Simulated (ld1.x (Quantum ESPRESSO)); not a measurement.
**As: generating and testing a TM potential**

Do these settings give a usable potential? It is generated, then checked for transferability, scattering, ghosts and hardness.

Method: ld1.x (Quantum ESPRESSO) 7.5, LDA (PZ), scalar-relativistic.

## Step 1: The atom and the settings

The settings as typed:

| Quantity | Value |
| --- | --- |
| element | arsenic (As, Z = 33) |
| type | norm-conserving Troullier–Martins (Kleinman–Bylander form) |
| frozen core | [Ar] 3d10 |
| valence charge | 5 |
| reference configuration | 4s2 4p3 |
| partial waves | 4p (bound): rc 1.70 bohr; 4s (bound): rc 1.20 bohr |
| local potential | the s channel |
| core correction | Bessel-smoothed model core inside 1.10 bohr |

The outer shells as boxes (Hund's rule for the drawing; the calculation is spin-unpolarised):

```
[Ar] core
3d [↑↓][↑↓][↑↓][↑↓][↑↓]
4s [↑↓]
4p [↑ ][↑ ][↑ ]
```

The nodes and maxima of the atom's own shells, from an earlier all-electron run, set the scale for the radii.

All-electron outer shells of the reference configuration (LDA (PZ), scalar-relativistic, ld1.x):

```csv
shell,level (eV),outermost node (bohr),outermost maximum (bohr)
3p,-133.41,0.22,0.52
3d,-40.89,–,0.47
4s,-14.70,0.73,1.61
4p,-5.35,0.78,1.97
```

## Step 2: The generation run

The input, As.in:

```
 &input
   title='As', zed=33., rel=1, dft='PZ', iswitch=3,
   config='[Ar] 3d10 4s2 4p3',
   nld=2, rlderiv=1.85, eminld=-3.0, emaxld=5.0, deld=0.02
 /
 &inputp
   pseudotype=2, tm=.true., lloc=0,
   nlcc=.true., new_core_ps=.true., rcore=1.10,
   file_pseudopw='As.UPF', file_wfcaegen='ae.wfc', file_wfcncgen='nc.wfc', file_beta='beta', file_chi='chi'
 /
2
4P  2  1   3.00   0.00  1.70  1.70  0.0
4S  1  0   2.00   0.00  1.20  1.20  0.0
 &test
   configts(1)='4s2 4p3'
 /
```

The run is started by

```
$ ld1.x < As.in > As.out
```

The output, As.out (without the banner and most projector matrices):

```text
     Program LD1 v.7.5
     --------------------------- All-electron run ----------------------------

     As
     scalar relativistic calculation

     atomic number is 33.00
     dft =PZ   lsd =0 sic =0 latt =0  beta=0.20 tr2=1.0E-14
     Exchange-correlation= PZ
                           (   1   1   0   0   0   0   0)
     mesh =1209 r(mesh) =  99.83237 a.u. xmin = -7.00 dx = 0.01250
     1 Ry =  13.60569312 eV, c = 137.03599908

     n l     nl                  e(Ry)          e(Ha)          e(eV)
     1 0     1S 1( 2.00)      -859.8456      -429.9228    -11698.7957
     2 0     2S 1( 2.00)      -109.0973       -54.5486     -1484.3438
     2 1     2P 1( 6.00)       -95.7674       -47.8837     -1302.9813
     3 0     3S 1( 2.00)       -13.9278        -6.9639      -189.4976
     3 1     3P 1( 6.00)        -9.8057        -4.9028      -133.4130
     3 2     3D 1(10.00)        -3.0056        -1.5028       -40.8935
     4 0     4S 1( 2.00)        -1.0806        -0.5403       -14.7027
     4 1     4P 1( 3.00)        -0.3930        -0.1965        -5.3475

     final scf error:  7.8E-15 reached in  28 iterations

     Etot =   -4515.501452 Ry,   -2257.750726 Ha,  -61436.527055 eV

     Ekin =    4600.780690 Ry,    2300.390345 Ha,   62596.810194 eV
     Encl =  -10890.482353 Ry,   -5445.241176 Ha, -148172.560854 eV
     Eh   =    1935.205793 Ry,     967.602896 Ha,   26329.816144 eV
     Exc  =    -161.005582 Ry,     -80.502791 Ha,   -2190.592539 eV

     normalization and overlap integrals

     s(1S/1S) =  1.000000  <r> =   0.0456  <r2> =    0.0028  r(max) =   0.0299
     s(2S/2S) =  1.000000  <r> =   0.2031  <r2> =    0.0486  r(max) =   0.1701
     s(2P/2P) =  1.000000  <r> =   0.1774  <r2> =    0.0385  r(max) =   0.1358
     s(3S/3S) =  1.000000  <r> =   0.5995  <r2> =    0.4144  r(max) =   0.5239
     s(3P/3P) =  1.000000  <r> =   0.6180  <r2> =    0.4492  r(max) =   0.5239
     s(3D/3D) =  1.000000  <r> =   0.6789  <r2> =    0.5836  r(max) =   0.4740
     s(4S/4S) =  1.000000  <r> =   1.9315  <r2> =    4.3058  r(max) =   1.6136
     s(4P/4P) =  1.000000  <r> =   2.5451  <r2> =    7.6983  r(max) =   1.9709

     ------------------------ End of All-electron run ------------------------

     --------------------- Generating NC pseudopotential ---------------------

      Generating local pot.: lloc=0, matching radius rcloc =   1.2000

      Computing core charge for nlcc:

       r > 1.11 : true rho core
      Core charge pseudized with two Bessel functions
      Integrated core pseudo-charge :  13.40

      Wfc   4P  rcut= 1.696  Using Troullier-Martins method

     ------------------- End of pseudopotential generation -------------------

     [... the all-electron block is printed once more ...]


     Computing logarithmic derivative in   1.83999
     Computing logarithmic derivative in   1.83999
     Computing the partial wave expansion
       no projector for channel:   0
     R is outside the sphere for l=    1 j= 0.00

     ---------------------- Testing the pseudopotential ----------------------

     As
     scalar relativistic calculation

     atomic number is 33.00   valence charge is  5.00
     dft =PZ   lsd =0 sic =0 latt =0  beta=0.20 tr2=1.0E-14
     mesh =1209 r(mesh) =  99.83237 xmin = -7.00 dx = 0.01250

     n l     nl             e AE (Ry)        e PS (Ry)    De AE-PS (Ry)
     1 0     4S   1( 2.00)       -1.08063       -1.08062       -0.00001
     2 1     4P   1( 3.00)       -0.39303       -0.39303       -0.00000

     eps = 7.0E-15  iter = 15

     Etot =   -4515.501452 Ry,   -2257.750726 Ha,  -61436.527055 eV
     Etotps =   -42.539959 Ry,     -21.269979 Ha,    -578.785627 eV

     Ekin =       4.277792 Ry,       2.138896 Ha,      58.202332 eV
     Encl =     -22.929317 Ry,     -11.464658 Ha,    -311.969250 eV
     Ehrt =       9.877900 Ry,       4.938950 Ha,     134.395678 eV
     Ecxc =     -33.679427 Ry,     -16.839714 Ha,    -458.231954 eV
     (Ecc =     -29.939147 Ry,     -14.969574 Ha,    -407.342853 eV)
     Epseu=      -0.086907 Ry,      -0.043454 Ha,      -1.182433 eV

     ---------------------- End of pseudopotential test ----------------------
```

It took 1.7 s on 1 thread, shared host. This counts the later configuration tests of the new file too.

All-electron and pseudo partial waves u(r) = r·R(r), from the program's wave files:

```tsv
r (bohr)	4s AE	4s PS
0.085	0.1298	0.0644
0.170	0.2017	0.1226
0.255	-0.0470	0.1694
0.340	-0.2782	0.2018
0.425	-0.3774	0.2205
0.510	-0.3533	0.2303
0.595	-0.2481	0.2383
0.680	-0.1015	0.2522
0.765	0.0582	0.2794
0.850	0.2132	0.3261
0.935	0.3535	0.3955
1.020	0.4743	0.4831
1.105	0.5741	0.5746
1.190	0.6531	0.6531
1.275	0.7129	0.7129
1.360	0.7554	0.7554
1.445	0.7829	0.7829
1.530	0.7975	0.7975
1.615	0.8014	0.8014
1.700	0.7963	0.7963
1.785	0.7840	0.7840
1.870	0.7659	0.7659
1.955	0.7434	0.7434
2.040	0.7175	0.7175
2.125	0.6892	0.6892
2.210	0.6593	0.6593
```

## Step 3: Transferability test

The input, As.test.in:

```
 &input
   title='As', zed=33., rel=1, dft='PZ', iswitch=2,
   config='[Ar] 3d10 4s2 4p3'
 /
 &test
   file_pseudo='As.UPF', nconf=10,
   configts(1)='4s2 4p3',
   configts(2)='4s2 4p2',
   configts(3)='4s2 4p1',
   configts(4)='4s2 4p0',
   configts(5)='4s2 4p3.3',
   configts(6)='4s1 4p4',
   configts(7)='4s1 4p0',
   configts(8)='4s1 4p3',
   configts(9)='4s2 4p3', lsdts(9)=1,
   configts(10)='4s2 4p2', lsdts(10)=1
 /
```

The run is started by

```
$ ld1.x < As.test.in > As.test.out
```

As.test.out, the pseudopotential blocks:

```text
     ---------------------- Testing the pseudopotential ----------------------

     As
     scalar relativistic calculation

     atomic number is 33.00   valence charge is  5.00
     dft =PZ   lsd =0 sic =0 latt =0  beta=0.20 tr2=1.0E-14
     mesh =1209 r(mesh) =  99.83237 xmin = -7.00 dx = 0.01250

     n l     nl             e AE (Ry)        e PS (Ry)    De AE-PS (Ry)
     1 0     4S   1( 2.00)       -1.08063       -1.08062       -0.00001
     2 1     4P   1( 3.00)       -0.39303       -0.39303       -0.00000

     eps = 7.2E-15  iter = 15

     Etot =   -4515.501452 Ry,   -2257.750726 Ha,  -61436.527055 eV
     Etotps =   -42.539959 Ry,     -21.269979 Ha,    -578.785627 eV

     Ekin =       4.277792 Ry,       2.138896 Ha,      58.202332 eV
     Encl =     -22.929317 Ry,     -11.464658 Ha,    -311.969250 eV
     Ehrt =       9.877900 Ry,       4.938950 Ha,     134.395678 eV
     Ecxc =     -33.679427 Ry,     -16.839714 Ha,    -458.231954 eV
     (Ecc =     -29.939147 Ry,     -14.969574 Ha,    -407.342853 eV)
     Epseu=      -0.086907 Ry,      -0.043454 Ha,      -1.182433 eV

     ---------------------- End of pseudopotential test ----------------------

     ---------------------- Testing the pseudopotential ----------------------

     As
     [...]
     n l     nl             e AE (Ry)        e PS (Ry)    De AE-PS (Ry)
     1 0     4S   1( 2.00)       -1.73510       -1.73656        0.00146
     2 1     4P   1( 2.00)       -0.99552       -0.99630        0.00079

     eps = 9.2E-17  iter = 12

     Etot =   -4514.816057 Ry,   -2257.408029 Ha,  -61427.201784 eV
     Etotps =   -41.854129 Ry,     -20.927064 Ha,    -569.454433 eV
     dEtot_ae =       0.685395 Ry
     dEtot_ps =       0.685830 Ry,   Delta E=      -0.000435 Ry

     [...]
     ---------------------- End of pseudopotential test ----------------------

     ---------------------- Testing the pseudopotential ----------------------

     As
     [...]
     n l     nl             e AE (Ry)        e PS (Ry)    De AE-PS (Ry)
     1 0     4S   1( 2.00)       -2.48256       -2.48689        0.00433
     2 1     4P   1( 1.00)       -1.68735       -1.68949        0.00214

     eps = 6.4E-16  iter =  9

     Etot =   -4513.481142 Ry,   -2256.740571 Ha,  -61409.039328 eV
     Etotps =   -40.517566 Ry,     -20.258783 Ha,    -551.269565 eV
     dEtot_ae =       2.020311 Ry
     dEtot_ps =       2.022393 Ry,   Delta E=      -0.002083 Ry

     [...]
     ---------------------- End of pseudopotential test ----------------------

     ---------------------- Testing the pseudopotential ----------------------

     As
     [...]
     n l     nl             e AE (Ry)        e PS (Ry)    De AE-PS (Ry)
     1 0     4S   1( 2.00)       -3.29733       -3.30542        0.00810  !
     2 1     4P   1( 0.00)       -2.44402       -2.44699        0.00296

     eps = 2.1E-15  iter =  7

     Etot =   -4511.420230 Ry,   -2255.710115 Ha,  -61380.999204 eV
     Etotps =   -38.453677 Ry,     -19.226839 Ha,    -523.188932 eV
     dEtot_ae =       4.081222 Ry
     dEtot_ps =       4.086282 Ry,   Delta E=      -0.005060 Ry

     [...]
     ---------------------- End of pseudopotential test ----------------------

     ---------------------- Testing the pseudopotential ----------------------

     As
     [...]
     n l     nl             e AE (Ry)        e PS (Ry)    De AE-PS (Ry)
     1 0     4S   1( 2.00)       -0.90892       -0.90873       -0.00019
     2 1     4P   1( 3.30)       -0.23542       -0.23533       -0.00009

     eps = 4.6E-15  iter = 17

     Etot =   -4515.595388 Ry,   -2257.797694 Ha,  -61437.805118 eV
     Etotps =   -42.633892 Ry,     -21.316946 Ha,    -580.063655 eV
     dEtot_ae =      -0.093936 Ry
     dEtot_ps =      -0.093933 Ry,   Delta E=      -0.000003 Ry

     [...]
     ---------------------- End of pseudopotential test ----------------------

     ---------------------- Testing the pseudopotential ----------------------

     As
     [...]
     n l     nl             e AE (Ry)        e PS (Ry)    De AE-PS (Ry)
     1 0     4S   1( 1.00)       -1.14564       -1.14859        0.00295
     2 1     4P   1( 4.00)       -0.43953       -0.44013        0.00060

     eps = 8.4E-15  iter = 25

     Etot =   -4514.804494 Ry,   -2257.402247 Ha,  -61427.044451 eV
     Etotps =   -41.841863 Ry,     -20.920932 Ha,    -569.287552 eV
     dEtot_ae =       0.696959 Ry
     dEtot_ps =       0.698096 Ry,   Delta E=      -0.001137 Ry

     [...]
     ---------------------- End of pseudopotential test ----------------------

     ---------------------- Testing the pseudopotential ----------------------

     As
     [...]
     n l     nl             e AE (Ry)        e PS (Ry)    De AE-PS (Ry)
     1 0     4S   1( 1.00)       -4.22207       -4.25070        0.02863  !
     2 1     4P   1( 0.00)       -3.30341       -3.31334        0.00993  !

     eps = 1.3E-17  iter =  7

     Etot =   -4507.663458 Ry,   -2253.831729 Ha,  -61329.885714 eV
     Etotps =   -34.679601 Ry,     -17.339801 Ha,    -471.840014 eV
     dEtot_ae =       7.837994 Ry
     dEtot_ps =       7.860358 Ry,   Delta E=      -0.022364 Ry

     [...]
     ---------------------- End of pseudopotential test ----------------------

     ---------------------- Testing the pseudopotential ----------------------

     As
     [...]
     n l     nl             e AE (Ry)        e PS (Ry)    De AE-PS (Ry)
     1 0     4S   1( 1.00)       -1.80200       -1.80790        0.00590  !
     2 1     4P   1( 3.00)       -1.04788       -1.05011        0.00222

     eps = 6.4E-15  iter =  9

     Etot =   -4514.069179 Ry,   -2257.034589 Ha,  -61417.039983 eV
     Etotps =   -41.105132 Ry,     -20.552566 Ha,    -559.263808 eV
     dEtot_ae =       1.432273 Ry
     dEtot_ps =       1.434827 Ry,   Delta E=      -0.002554 Ry

     [...]
     ---------------------- End of pseudopotential test ----------------------

     ---------------------- Testing the pseudopotential ----------------------

     As
     [...]
     n l     nl             e AE (Ry)        e PS (Ry)    De AE-PS (Ry)
     1 0     4S   1( 1.00)       -1.12438       -1.12392       -0.00046
     2 1     4P   1( 3.00)       -0.43605       -0.43589       -0.00017
     1 0     4S   2( 1.00)       -0.98387       -0.98385       -0.00002
     2 1     4P   2( 0.00)       -0.30100       -0.30088       -0.00012

     eps = 1.8E-15  iter = 14

     Etot =   -4515.598786 Ry,   -2257.799393 Ha,  -61437.851342 eV
     Etotps =   -42.637319 Ry,     -21.318660 Ha,    -580.110281 eV
     dEtot_ae =      -0.097333 Ry
     dEtot_ps =      -0.097360 Ry,   Delta E=       0.000027 Ry

     [...]
     ---------------------- End of pseudopotential test ----------------------

     ---------------------- Testing the pseudopotential ----------------------

     As
     [...]
     n l     nl             e AE (Ry)        e PS (Ry)    De AE-PS (Ry)
     1 0     4S   1( 1.00)       -1.77809       -1.77916        0.00107
     2 1     4P   1( 2.00)       -1.03791       -1.03867        0.00075
     1 0     4S   2( 1.00)       -1.66686       -1.66837        0.00151
     2 1     4P   2( 0.00)       -0.92785       -0.92840        0.00055

     eps = 9.7E-15  iter = 10

     Etot =   -4514.869607 Ry,   -2257.434803 Ha,  -61427.930360 eV
     Etotps =   -41.907809 Ry,     -20.953905 Ha,    -570.184789 eV
     dEtot_ae =       0.631845 Ry
     dEtot_ps =       0.632150 Ry,   Delta E=      -0.000304 Ry

     [...]
     ---------------------- End of pseudopotential test ----------------------
```

Excitation and ionisation energies from 4s2 4p3, with the error of the potential. Spin-polarised rows fill open shells by Hund's rule and count from the unpolarised reference.

| valence configuration | charge | ΔE all-electron (eV) | error AE − PS (meV) |
| --- | --- | --- | --- |
| 4s2 4p2 | +1 | 9.325 | -5.9 |
| 4s2 4p1 | +2 | 27.488 | -28 |
| 4s2 4p0 | +3 | 55.528 | -69 |
| 4s2 4p3.3 | -0.3 | -1.278 | 0.0 |
| 4s1 4p4 | 0 | 9.483 | -15 |
| 4s1 4p0 | +4 | 106.641 | -304 |
| 4s1 4p3 | +1 | 19.487 | -35 |
| 4s2 4p3 (spin-polarised) | 0 | -1.324 | +0.4 |
| 4s2 4p2 (spin-polarised) | +1 | 8.597 | -4.1 |

## Step 4: Logarithmic derivatives

Taken from the files of the generation run. The phase is arctan(r·u′/u) with u = r·R, unwrapped, with energies in Ry. A pole is an energy at which the radial function vanishes at the test radius. The pseudo phase is shifted by a multiple of π to meet the all-electron one at the reference energy. Levels narrower than the energy grid can be missing from the poles. The last column is the largest difference on the grid between −1 and +1 Ry.

| channel | radius (bohr) | reference (Ry) | poles AE | poles PS | window around the reference with phases within 0.05 rad (Ry) | largest difference near zero (rad) |
| --- | --- | --- | --- | --- | --- | --- |
| s | 1.84 | -1.08 | 2.54 | 1.97 | below 2.2 | 0.018 |
| p | 1.84 | -0.39 | 4.26 | none | the whole range | 0.019 |

Phases (rad) along the scan:

```tsv
E (Ry)	p AE	p PS	s AE	s PS
-3.00	1.174	1.182	1.014	1.007
-2.52	1.121	1.129	0.871	0.864
-2.04	1.047	1.054	0.618	0.611
-1.56	0.935	0.941	0.155	0.151
-1.08	0.751	0.755	-0.470	-0.470
-0.60	0.429	0.429	-0.926	-0.929
-0.12	-0.092	-0.090	-1.175	-1.182
0.36	-0.638	-0.627	-1.317	-1.329
0.84	-0.992	-0.974	-1.407	-1.425
1.32	-1.194	-1.171	-1.469	-1.494
1.80	-1.317	-1.291	-1.516	-1.552
2.28	-1.398	-1.370	-1.553	-1.604
2.76	-1.456	-1.426	-1.584	-1.662
3.24	-1.501	-1.468	-1.612	-1.740
3.72	-1.537	-1.500	-1.637	-1.894
4.20	-1.567	-1.526	-1.661	-2.507
4.68	-1.594	-1.548	-1.685	-4.139
```

## Step 5: Cutoff and ghost test in a Bessel basis

A separate test, outside the generator: the pseudo-atom's Hamiltonian at the reference potential is diagonalised in spherical Bessel functions j_l(qr) that vanish at 20 bohr, with q² up to the cutoff.

All-electron valence levels (Ry): 4p -0.3930, 4s -1.0806. The lowest levels of each channel (Ry) by cutoff; the last column sums, over occupied levels, occupation times the distance from the level at 400 Ry. A positive value at high cutoff is not a bound level.

```tsv
cutoff (Ry)	p #1	p #2	s #1	d #1	f #1	Σ f·Δε (mRy)
8	-0.3964	0.0280	-0.9257	0.0620	0.1139	320.0
21	-2.3553	-0.3915	-0.9819	0.0619	0.1139	201.9
40	-4.4290	-0.3929	-1.0560	0.0619	0.1139	49.7
70	-13.7086	-0.3930	-1.0757	0.0619	0.1139	9.8
110	-15.2947	-0.3930	-1.0795	0.0619	0.1139	2.3
160	-16.1864	-0.3930	-1.0801	0.0618	0.1139	0.9
200	-16.4383	-0.3930	-1.0803	0.0618	0.1139	0.6
400	-16.5902	-0.3930	-1.0806	0.0618	0.1139	0.0
```

The sum stays within 10 mRy from 70 Ry and within 1 mRy from 160 Ry. The sum leaves out empty levels, which can need more. Ghost test: ghost state, bound below the all-electron valence or empty levels of the same l: p at -225.7 eV.

## Step 6: Outcome

```
                                                quantity                  value
               cutoffs for 10 and 1 mRy, occupied levels       70 Ry and 160 Ry
                                            bound ghosts        p at -225.72 eV
         largest test error (AE − PS), unpolarised tests  -304 meV, for 4s1 4p0
largest phase difference near zero energy, channels read              0.019 rad
```

**Reading.** It has a bound ghost (p), a state that the atom doesn't have, and that rules the file out. The worst unpolarised test, 4s1 4p0, is off by 304 meV on 106.6 eV; by total energies transferability rates as fair for so large an energy. That test lies far up in energy; among those under 40 eV, nearer to bonding, the largest error is 35 meV. By its cutoff, 70 Ry for the looser tolerance, it is of middling hardness. The slowest occupied level is 4s: taken alone it needs 140 Ry to come within 1 mRy, against 25 Ry for 4p. Near zero energy the phases of the channels with partial waves agree within 0.019 rad. In the s channel the atom's pole at 2.54 Ry sits lower, at 1.97 Ry, in the pseudo curve.
